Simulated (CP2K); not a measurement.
**C2H8AlFO (SMILES C[O+]([AlH3-])CF) at PM6**

Aim: the vertical ionisation energy of C2H8AlFO at PM6, from 2 runs. 

Program for the calculation: CP2K 2026.2.

1 further run of the same task is left out (set aside as unsound or not needed).

## Step 1: The structure to begin with

C2H8AlFO has 13 atoms, charge 0, and is taken as a singlet. SMILES: `C[O+]([AlH3-])CF`. Geometry: a GFN2-xTB relaxation, a rough one for these elements and not checked as a minimum. This is one conformer, not always the lowest.

Bond lengths: C1–O2 1.420 Å, O2–Al3 1.899 Å, O2–C4 1.375 Å, C4–F5 1.361 Å, C1–H6 1.093 Å, C1–H7 1.088 Å, C1–H8 1.092 Å, Al3–H9 1.572 Å, Al3–H10 1.583 Å, Al3–H11 1.572 Å, C4–H12 1.097 Å, C4–H13 1.100 Å. Some angles: C1–O2–Al3 133.1°, C1–O2–C4 115.3°, Al3–O2–C4 111.6°, O2–C4–F5 110.1°, O2–C1–H6 110.4°, O2–C1–H7 105.8°, O2–C1–H8 110.4°, O2–Al3–H9 94.4°, O2–Al3–H10 96.1°, O2–Al3–H11 99.6°.

## Step 2: Energy and forces at PM6

molecule.inp

```
&GLOBAL
  PROJECT molecule
  RUN_TYPE ENERGY_FORCE
  PRINT_LEVEL MEDIUM
&END

&FORCE_EVAL
  METHOD Quickstep
  &DFT
    &QS
      METHOD PM6
      EPS_DEFAULT 1.0E-10
      &SE
        &COULOMB
          CUTOFF [angstrom] 50
          RC_RANGE [angstrom] 0
        &END
        &EXCHANGE
          CUTOFF [angstrom] 50
          RC_RANGE [angstrom] 0
        &END
      &END
    &END
    &POISSON
      PERIODIC NONE
      POISSON_SOLVER ANALYTIC
    &END
    &SCF
      SCF_GUESS ATOMIC
      EPS_SCF 1.0E-07
      MAX_SCF 100
      ADDED_MOS 2
      &DIAGONALIZATION
        ALGORITHM STANDARD
      &END
      &MIXING
        METHOD DIRECT_P_MIXING
        ALPHA 0.4
      &END
    &END
    &PRINT
      &MOMENTS
        PERIODIC F
        REFERENCE COM
        MAX_MOMENT 1
      &END
      &MO ON
        ENERGIES T
        OCCUPATION_NUMBERS T
        NDIGITS 6
        &EACH
          QS_SCF 0
        &END
        ADD_LAST NUMERIC
      &END
      &HIRSHFELD OFF
      &END
    &END
  &END
  &SUBSYS
    &CELL
      ABC 20.5 20.1 19.4
      PERIODIC NONE
    &END
    &COORD
      C     -1.152660     0.388930     0.955860
      O     -0.094410     0.022150     0.082280
      Al     1.085430    -1.464790     0.027960
      C      0.190480     0.930010    -0.910150
      F     -0.870430     1.048490    -1.753650
      H     -0.909630     1.316760     1.479710
      H     -1.244940    -0.428830     1.668100
      H     -2.084050     0.506500     0.398320
      H      0.431510    -2.181900     1.264170
      H      2.417820    -0.630520     0.214140
      H      0.797770    -1.975250    -1.431000
      H      1.038140     0.532720    -1.481110
      H      0.394970     1.935730    -0.514640
    &END
    &TOPOLOGY
      &CENTER_COORDINATES
      &END
    &END
  &END
  &PRINT
    &FORCES ON
    &END
  &END
&END
```

Started as:

```sh
$ OMP_NUM_THREADS=1 cp2k.psmp molecule.inp > molecule.out
```

Standard output:

```text
CP2K| version string:                                       CP2K version 2026.2
 CP2K| Input file name                                              molecule.inp

 GLOBAL| Basis set file name                                           BASIS_SET
 GLOBAL| Potential file name                                           POTENTIAL
 GLOBAL| Coordinate file name                                      __STD_INPUT__
 GLOBAL| Method name                                                        CP2K
 GLOBAL| Project name                                                   molecule
 GLOBAL| Run type                                                   ENERGY_FORCE
 GLOBAL| FFT library                                                       FFTW3
 GLOBAL| Diagonalization library                                       ScaLAPACK
 GLOBAL| Global print level                                               MEDIUM
 GLOBAL| Total number of message passing processes                             1
 GLOBAL| Number of threads for this process                                    1
 GLOBAL| CPU model name                                                  UNKNOWN

 CELL| Volume [angstrom^3]:                                          7993.770000
 CELL| Vector a [angstrom]:      20.500     0.000     0.000   |a| =    20.500000
 CELL| Vector b [angstrom]:       0.000    20.100     0.000   |b| =    20.100000
 CELL| Vector c [angstrom]:       0.000     0.000    19.400   |c| =    19.400000
 CELL| Angle (b,c), alpha [degree]:                                    90.000000
 CELL| Angle (a,c), beta  [degree]:                                    90.000000
 CELL| Angle (a,b), gamma [degree]:                                    90.000000
 CELL| Numerically orthorhombic:                                             YES
 CELL| Periodicity                                                          NONE

 GENERATE|  Preliminary Number of Bonds generated:                             0
 GENERATE|  Achieved consistency in connectivity generation.

                                   2008 - 2015

 SEMIEMPIRICAL|                             Coulomb Integral cutoff/taper values
 SEMIEMPIRICAL| Cutoff [a.u.]                                             94.486
 SEMIEMPIRICAL| Taper  [a.u.]                                             94.486
 SEMIEMPIRICAL| Range  [a.u.]                                              0.000

 SEMIEMPIRICAL|                            Exchange Integral cutoff/taper values
 SEMIEMPIRICAL| Cutoff [a.u.]                                             94.486
 SEMIEMPIRICAL| Taper  [a.u.]                                             94.486
 SEMIEMPIRICAL| Range  [a.u.]                                              0.000

 ATOMIC KIND INFORMATION

  1. Atomic kind: C                                     Number of atoms:       2

     Orbital Basis Set                                             Carbon_STO-6G

       Number of orbital shell sets:                                           2
       Number of orbital shells:                                               2
       Number of primitive Cartesian functions:                               12
       Number of Cartesian basis functions:                                    4
       Number of spherical basis functions:                                    4
       Norm type:                                                              2

     AE Potential information for                                         Carbon
       Gaussian exponent of the core charge distribution:               3.373250
       Electronic configuration (s p d ...):                       2   2   0   0

  2. Atomic kind: O                                     Number of atoms:       1

     Orbital Basis Set                                             Oxygen_STO-6G

       Number of orbital shell sets:                                           2
       Number of orbital shells:                                               2
       Number of primitive Cartesian functions:                               12
       Number of Cartesian basis functions:                                    4
       Number of spherical basis functions:                                    4
       Norm type:                                                              2

     AE Potential information for                                         Oxygen
       Gaussian exponent of the core charge distribution:               3.753049
       Electronic configuration (s p d ...):                       2   4   0   0

  3. Atomic kind: Al                                    Number of atoms:       1

     Orbital Basis Set                                          Aluminium_STO-6G

       Number of orbital shell sets:                                           3
       Number of orbital shells:                                               3
       Number of primitive Cartesian functions:                               18
       Number of Cartesian basis functions:                                   10
       Number of spherical basis functions:                                    9
       Norm type:                                                              2

     AE Potential information for                                      Aluminium
       Gaussian exponent of the core charge distribution:               1.436369
       Electronic configuration (s p d ...):                       2   1   0   0

  4. Atomic kind: F                                     Number of atoms:       1

     Orbital Basis Set                                           Fluorine_STO-6G

       Number of orbital shell sets:                                           2
       Number of orbital shells:                                               2
       Number of primitive Cartesian functions:                               12
       Number of Cartesian basis functions:                                    4
       Number of spherical basis functions:                                    4
       Norm type:                                                              2

     AE Potential information for                                       Fluorine
       Gaussian exponent of the core charge distribution:               3.858025
       Electronic configuration (s p d ...):                       2   5   0   0

  5. Atomic kind: H                                     Number of atoms:       8

     Orbital Basis Set                                           Hydrogen_STO-6G

       Number of orbital shell sets:                                           1
       Number of orbital shells:                                               1
       Number of primitive Cartesian functions:                                6
       Number of Cartesian basis functions:                                    1
       Number of spherical basis functions:                                    1
       Norm type:                                                              2

     AE Potential information for                                       Hydrogen
       Gaussian exponent of the core charge distribution:              12.500000
       Electronic configuration (s p d ...):                       1   0   0   0

 MOLECULE KIND INFORMATION

 All atoms are their own molecule, skipping detailed information

 TOTAL NUMBERS AND MAXIMUM NUMBERS

  Total number of            - Atomic kinds:                                   5
                             - Atoms:                                         13
                             - Shell sets:                                    19
                             - Shells:                                        19
                             - Primitive Cartesian functions:                114
                             - Cartesian basis functions:                     34
                             - Spherical basis functions:                     33

  Maximum angular momentum of the orbital basis functions:                     2

 MODULE QUICKSTEP: ATOMIC COORDINATES IN ANGSTROM

   Atom Kind Element         X             Y             Z       Z(eff)     Mass
      1    1 C     6      8.930455     10.562015     10.698635   4.0000  12.0107
      2    2 O     8      9.988705     10.195235      9.825055   6.0000  15.9994
      3    3 Al   13     11.168545      8.708295      9.770735   3.0000  26.9815
[... 9 lines of this table left out ...]
     13    5 H     1     10.478085     12.108815      9.228135   1.0000   1.0079

 SCF PARAMETERS         Density guess:                                    ATOMIC
                        --------------------------------------------------------
                        max_scf:                                             100
                        max_scf_history:                                       0
                        max_diis:                                              4
                        --------------------------------------------------------
                        eps_scf:                                        1.00E-07
                        eps_scf_history:                                0.00E+00
                        eps_diis:                                       1.00E-01
                        eps_eigval:                                     1.00E-05
                        --------------------------------------------------------
                        level_shift [a.u.]:                             0.000000
                        added MOs                                         2    0
                        --------------------------------------------------------
                        Mixing method:                           DIRECT_P_MIXING
                        --------------------------------------------------------
                        No outer SCF

 PW_GRID| Information for grid number                                          1
 PW_GRID| Cutoff [a.u.]                                                      1.0
 PW_GRID| spherical cutoff:                                                   NO
 PW_GRID|   Bounds   1             -9       8                Points:          18
 PW_GRID|   Bounds   2             -9       8                Points:          18
 PW_GRID|   Bounds   3             -9       8                Points:          18
 PW_GRID| Volume element (a.u.^3)   9.250         Volume (a.u.^3)     53944.6345
 PW_GRID| Grid span                                                    FULLSPACE

 POISSON| Solver                                                        ANALYTIC
 POISSON| Periodicity                                                       NONE

 Extrapolation method: initial_guess

 Number of electrons:                                                         32
 Number of occupied orbitals:                                                 16
 Number of molecular orbitals:                                                18

 Number of orbital functions:                                                 33
 Number of independent orbital functions:                                     33

 SCF WAVEFUNCTION OPTIMIZATION

  Step     Update method      Time    Convergence         Total energy    Change
  ------------------------------------------------------------------------------
     1 P_Mix/Diag. 0.40E+00    0.0     0.73341869       -35.1245267169 -3.51E+01
     2 P_Mix/Diag. 0.40E+00    0.0     0.44345161       -37.6823611400 -2.56E+00
     3 P_Mix/Diag. 0.40E+00    0.0     0.26710498       -39.5240484975 -1.84E+00
     4 P_Mix/Diag. 0.40E+00    0.0     0.16063105       -40.7465231073 -1.22E+00
     5 P_Mix/Diag. 0.40E+00    0.0     0.09816869       -41.5255355829 -7.79E-01
     6 DIIS/Diag.  0.16E-01    0.0     0.15052221       -42.0110320226 -4.85E-01
     7 P_Mix/Diag. 0.40E+00    0.0     0.00372170       -42.7746025236 -7.64E-01
     8 DIIS/Diag.  0.50E-03    0.0     0.00378437       -42.7746182297 -1.57E-05
     9 DIIS/Diag.  0.83E-03    0.0     0.00185764       -42.7746573214 -3.91E-05
    10 DIIS/Diag.  0.12E-02    0.0     0.00066495       -42.7746512484  6.07E-06
    11 DIIS/Diag.  0.14E-02    0.0     0.00051302       -42.7746470806  4.17E-06
    12 DIIS/Diag.  0.12E-02    0.0     0.00395517       -42.7746503201 -3.24E-06
    13 DIIS/Diag.  0.32E-04    0.0     0.00011544       -42.7746620340 -1.17E-05
    14 DIIS/Diag.  0.11E-04    0.0     0.00003144       -42.7746620483 -1.43E-08
    15 DIIS/Diag.  0.47E-05    0.0     0.00001737       -42.7746620496 -1.34E-09
    16 DIIS/Diag.  0.78E-06    0.0     0.00000213       -42.7746620498 -2.13E-10
    17 DIIS/Diag.  0.40E-06    0.0     0.00000148       -42.7746620498 -8.20E-12
    18 DIIS/Diag.  0.13E-06    0.0     0.00000026       -42.7746620498 -2.00E-12
    19 DIIS/Diag.  0.73E-07    0.0     0.00000013       -42.7746620498 -1.42E-13
    20 DIIS/Diag.  0.63E-07    0.0     0.00000012       -42.7746620498  4.26E-14
    21 DIIS/Diag.  0.30E-07    0.0     0.00000009       -42.7746620498  4.26E-14

  *** SCF run converged in    21 steps ***

  Core-core repulsion energy [eV]:                           2572.98935861524069
  Core Hamiltonian energy [eV]:                             -1908.42145204990129
  Two-electron integral energy [eV]:                        -3657.05130987615166
  Electronic energy [eV]:                                   -3736.94710698797689

  Total energy [eV]:                                        -1163.95774837273643

  Atomic reference energy [eV]:                              1163.47036713008629
  Heat of formation [kcal/mol]:                               -11.23927934898679

 MO| EIGENVALUES AND OCCUPATION NUMBERS
 MO|
 MO|  Index      Eigenvalue [a.u.]        Eigenvalue [eV]             Occupation
 MO|      1              -1.542158             -41.964250               2.000000
 MO|      2              -1.183775             -32.212147               2.000000
 MO|      3              -1.012753             -27.558415               2.000000
[... 14 lines of this table left out ...]
 MO|     18               0.081453               2.216455               0.000000
 MO| Sum:                                                              32.000000
 MO| E(Fermi):           -0.383002 a.u.        -10.422024 eV
 MO| Band gap:            0.374216 a.u.         10.182946 eV

 POPULATION ANALYSIS

  # Atom   Element   Kind        Atomic population                    Net charge
       1      C         1                 4.146007                     -0.146007
       4      C         1                 3.829222                      0.170778
       2      O         2                 6.372124                     -0.372124
[... 9 lines of this table left out ...]
      13      H         5                 0.873899                      0.126101
 # Total charge                          32.000000                      0.000000

 SE_DIPOLE| Dipole type                                             non-periodic
 SE_DIPOLE| Moment [a.u.]           0.69480484      -1.40371169      -0.49146577
 SE_DIPOLE| Moment [Debye]          1.76601758      -3.56787890      -1.24918127
 SE_DIPOLE| Derivative [a.u.]       0.00000000       0.00000000       0.00000000

 ENERGY| Total FORCE_EVAL ( QS ) energy [hartree]            -42.774662049842590

 FORCES| Atomic forces [hartree/bohr]
 FORCES|   Atom     x               y               z               |f|
 FORCES|      1 -1.51021767E-02  3.32909812E-05  1.84115432E-02   2.38130589E-02
 FORCES|      2 -3.16211672E-02  2.19902781E-02  2.47110735E-03   3.85950375E-02
 FORCES|      3  2.99884630E-02 -4.62627047E-02  1.00421867E-02   5.60391941E-02
[... 10 lines of this table left out ...]
 FORCES| Sum     8.04911693E-16 -1.59594560E-16 -1.36002321E-15
 FORCES| Total atomic force                                       1.58840057E-15

 MEMORY| Estimated peak process memory [MiB]                                 139

 -------------------------------------------------------------------------------
 ----                             MULTIGRID INFO                            ----
 -------------------------------------------------------------------------------
 total grid count     :          3660              cutoff [a.u.]            1.00

 -------------------------------------------------------------------------------
 -                                                                             -
 -                                T I M I N G                                  -
 -                                                                             -
 -------------------------------------------------------------------------------
 SUBROUTINE                       CALLS  ASD         SELF TIME        TOTAL TIME
                                MAXIMUM       AVERAGE  MAXIMUM  AVERAGE  MAXIMUM
 CP2K                                 1  1.0    0.004    0.004    0.070    0.070
 qs_forces                            1  2.0    0.000    0.000    0.058    0.058
 qs_energies                          1  3.0    0.000    0.000    0.054    0.054
 scf_env_do_scf                       1  4.0    0.000    0.000    0.051    0.051
 scf_env_do_scf_inner_loop           21  5.0    0.001    0.001    0.051    0.051
 qs_scf_new_mos                      21  6.0    0.000    0.000    0.034    0.034
 calculate_dm_sparse                 21  7.0    0.000    0.000    0.019    0.019
 cp_dbcsr_plus_fm_fm_t               21  8.0    0.000    0.000    0.019    0.019
 rebuild_ks_matrix                   22  6.9    0.000    0.000    0.015    0.015
 build_se_fock_matrix                22  7.9    0.000    0.000    0.015    0.015
 dbcsr_multiply_generic              21  9.0    0.001    0.001    0.014    0.014
 qs_ks_update_qs_env                 21  6.0    0.000    0.000    0.014    0.014
 build_fock_matrix_coulomb           22  8.9    0.004    0.004    0.010    0.010
 make_m2s                            42 10.0    0.000    0.000    0.007    0.007
 qs_init_subsys                       1  2.0    0.001    0.001    0.006    0.006
 -------------------------------------------------------------------------------

 -------------------------------------------------------------------------------
```

Wall time 0.48 s (1 thread of Arm Neoverse N1, shared host); peak memory 0.14 GiB.

(Part 1 of 2 ends here.)
